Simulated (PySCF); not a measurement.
# One shape, several levels: CdHOF (SMILES [OH][Cd][F])

Wanted: a comparison of 6 runs (HF/STO-3G, B2PLYP/def2-SVP, M06-L/def2-SVP, SVWN5/def2-SVP, r2SCAN/def2-SVP, wB97X/def2-SVP) of CdHOF. The job is set up through a Python script.

The calculation is run with PySCF 2.14.0.

3 further runs of the same task are left out: 3 set aside as unsound or not needed.

## Step 1: The molecule

CdHOF has 4 atoms, charge 0, and is taken as a singlet. SMILES: `[OH][Cd][F]`. The Cd2–F3 distance was set to 2.892 Å, away from the relaxed value. At this shape a bond of the SMILES string is far longer than usual.

Bond lengths: O1–Cd2 1.952 Å, O1–H4 0.960 Å. Angles: Cd2–O1–H4 112.1°.

## Step 2: A single-point energy at HF/STO-3G (run 1)

File run.py:

```python
from pyscf import gto, scf

mol = gto.Mole()
mol.atom = 'O -1.602334 1.121791 -1.243540; Cd -0.174434 0.219091 -0.265440; F 2.065500 -1.026500 1.074500; H -2.473234 0.870891 -0.925840'
mol.spin = 0
mol.verbose = 3
mol.charge = 0
mol.max_memory = 1860
mol.basis = 'sto-3g'
mol.build()

mf = scf.RHF(mol)
mf.conv_tol = 1e-10
mf.kernel()
if not mf.converged:
    mf = mf.newton().run(mf.mo_coeff, mf.mo_occ)

energy = mf.e_tot
print('Final energy', energy)
```

Started as:

```
$ OMP_NUM_THREADS=1 python run.py
```

What it wrote:

```text
converged SCF energy = -5583.85193282919
Final energy -5583.85193282919
```

Run time: 1.7 s. Hardware: 1 thread of AMD EPYC 7R43 (Zen 3), shared host; peak memory 0.12 GiB.

## Step 3: The energy at B2PLYP/def2-SVP (core potential) (run 2)

File job.py:

```python
from pyscf import gto, dft, mp

molecule = gto.M(
    atom='''
O     -3.027972     2.119878    -2.349950
Cd    -0.329632     0.414022    -0.501609
F      3.903229    -1.939804     2.030511
H     -4.673735     1.645745    -1.749584
''',
    max_memory=1860,
    verbose=4,
    basis='def2-svp',
    unit='bohr',
    ecp={'Cd': 'def2-svp'},
)

mf = dft.RKS(molecule)
mf.xc = '0.53*HF + 0.47*B88, 0.73*LYP'
mf.conv_tol = 1e-10
mf.grids.level = 5
mf.kernel()
if not mf.converged:
    mf = mf.newton().run(mf.mo_coeff, mf.mo_occ)

pt = mp.MP2(mf, frozen=2).run()
energy = mf.e_tot + 0.27 * pt.e_corr
print('PT2 part  %.8f' % (0.27 * pt.e_corr))
print('E(%s) = %.9f' % ('B2PLYP', energy))
```

Started as:

```
$ OMP_NUM_THREADS=1 python job.py
```

What it wrote:

```text
PySCF version 2.14.0

[... 80 lines left out ...]
converged SCF energy = -342.586188112799
[... 1 line left out ...]
******** <class 'pyscf.mp.mp2.RMP2'> ********
nocc = 17, nmo = 62
frozen orbitals 2
E(RMP2) = -343.508731373801  E_corr = -0.922543261002114
E(SCS-RMP2) = -343.448755694593  E_corr = -0.862567581793592
E_corr(same-spin) = -0.282097305471858
E_corr(oppo-spin) = -0.640445955530255
PT2 part  -0.24908668
E(B2PLYP) = -342.835274793
```

Run time: 15 s. Hardware: 1 thread of AMD EPYC 7R43 (Zen 3), shared host; peak memory 0.33 GiB.

Runs 3 to 5 aren't shown in full; the table further down has their settings and results.

## Step 4: A single-point energy at wB97X/def2-SVP (core potential) (run 6)

File input.py:

```python
from pyscf import gto, dft

mol = gto.M(
    atom='''
O     -1.602334     1.121791    -1.243540
Cd    -0.174434     0.219091    -0.265440
F      2.065500    -1.026500     1.074500
H     -2.473234     0.870891    -0.925840
''',
    spin=0,
    charge=0,
    max_memory=1860,
    basis='def2-svp',
    verbose=4,
    ecp={'Cd': 'def2-svp'},
)

myscf = dft.RKS(mol, xc='wb97x')
myscf.conv_tol = 1e-10
myscf.grids.level = 5
myscf.kernel()
if not myscf.converged:
    myscf = myscf.newton().run(myscf.mo_coeff, myscf.mo_occ)

e_final = myscf.e_tot
print(f'total energy: {e_final:.8f} hartree')
```

Started as:

```
$ OMP_NUM_THREADS=1 python input.py
```

What it wrote:

```text
PySCF version 2.14.0

[... 81 lines left out ...]
converged SCF energy = -343.131741630556
total energy: -343.13174163 hartree
```

Run time: 16 s. Hardware: 1 thread of AMD EPYC 7R43 (Zen 3), shared host; peak memory 0.33 GiB.

## Step 5: The series

| run | level | core potential | frozen core orbitals | energy (Eh) | dipole moment (D) | HOMO energy (eV) | LUMO energy (eV) | wall time |
| --- | --- | --- | --- | --- | --- | --- | --- | --- |
| 1 | HF/STO-3G | – | – | -5583.851933 | 2.06 | -4.53 | 4.82 | 1.7 s |
| 2 | B2PLYP/def2-SVP (core potential) | def2-svp | 2 | -342.835275 | 5.42 | -8.59 | -2.87 | 15 s |
| 3 | M06-L/def2-SVP (core potential) | def2-svp | – | -343.262928 | 4.75 | -5.88 | -4.49 | 21 s |
| 4 | SVWN5/def2-SVP (core potential) | def2-svp | – | -341.696942 | 4.59 | -5.77 | -5.02 | 8.1 s |
| 5 | r2SCAN/def2-SVP (core potential) | def2-svp | – | -343.138209 | 4.77 | -5.86 | -4.59 | 23 s |
| 6 | wB97X/def2-SVP (core potential) | def2-svp | – | -343.131742 | 5.20 | -9.63 | -1.95 | 16 s |

## Step 6: Summary of results

| quantity | value |
| --- | --- |
| run 6: total energy | -343.13174 Eh |
| run 6: dipole moment | 5.20 D |
| run 6: HOMO energy | -9.63 eV |
| run 6: LUMO energy | -1.95 eV |
| run 6: HOMO–LUMO gap | 7.68 eV |

What this shows: The dipole moment (its size) runs from 2.06 D (HF/STO-3G) to 5.42 D (B2PLYP/def2-SVP). The two ends differ in method and basis and core potential. A double hybrid's value is that of its SCF part. The HOMO–LUMO gap runs from 0.76 eV (SVWN5/def2-SVP) to 9.35 eV (HF/STO-3G). Totals of different functionals can't be ranked against each other. Some runs of one species differ in core potentials or relativity; totals across that change don't compare. In run 1 the basis is minimal, so the values are rough. In run 1 relativity is left out where basis or elements ask for it. All runs together took 85 s, the longest 23 s.
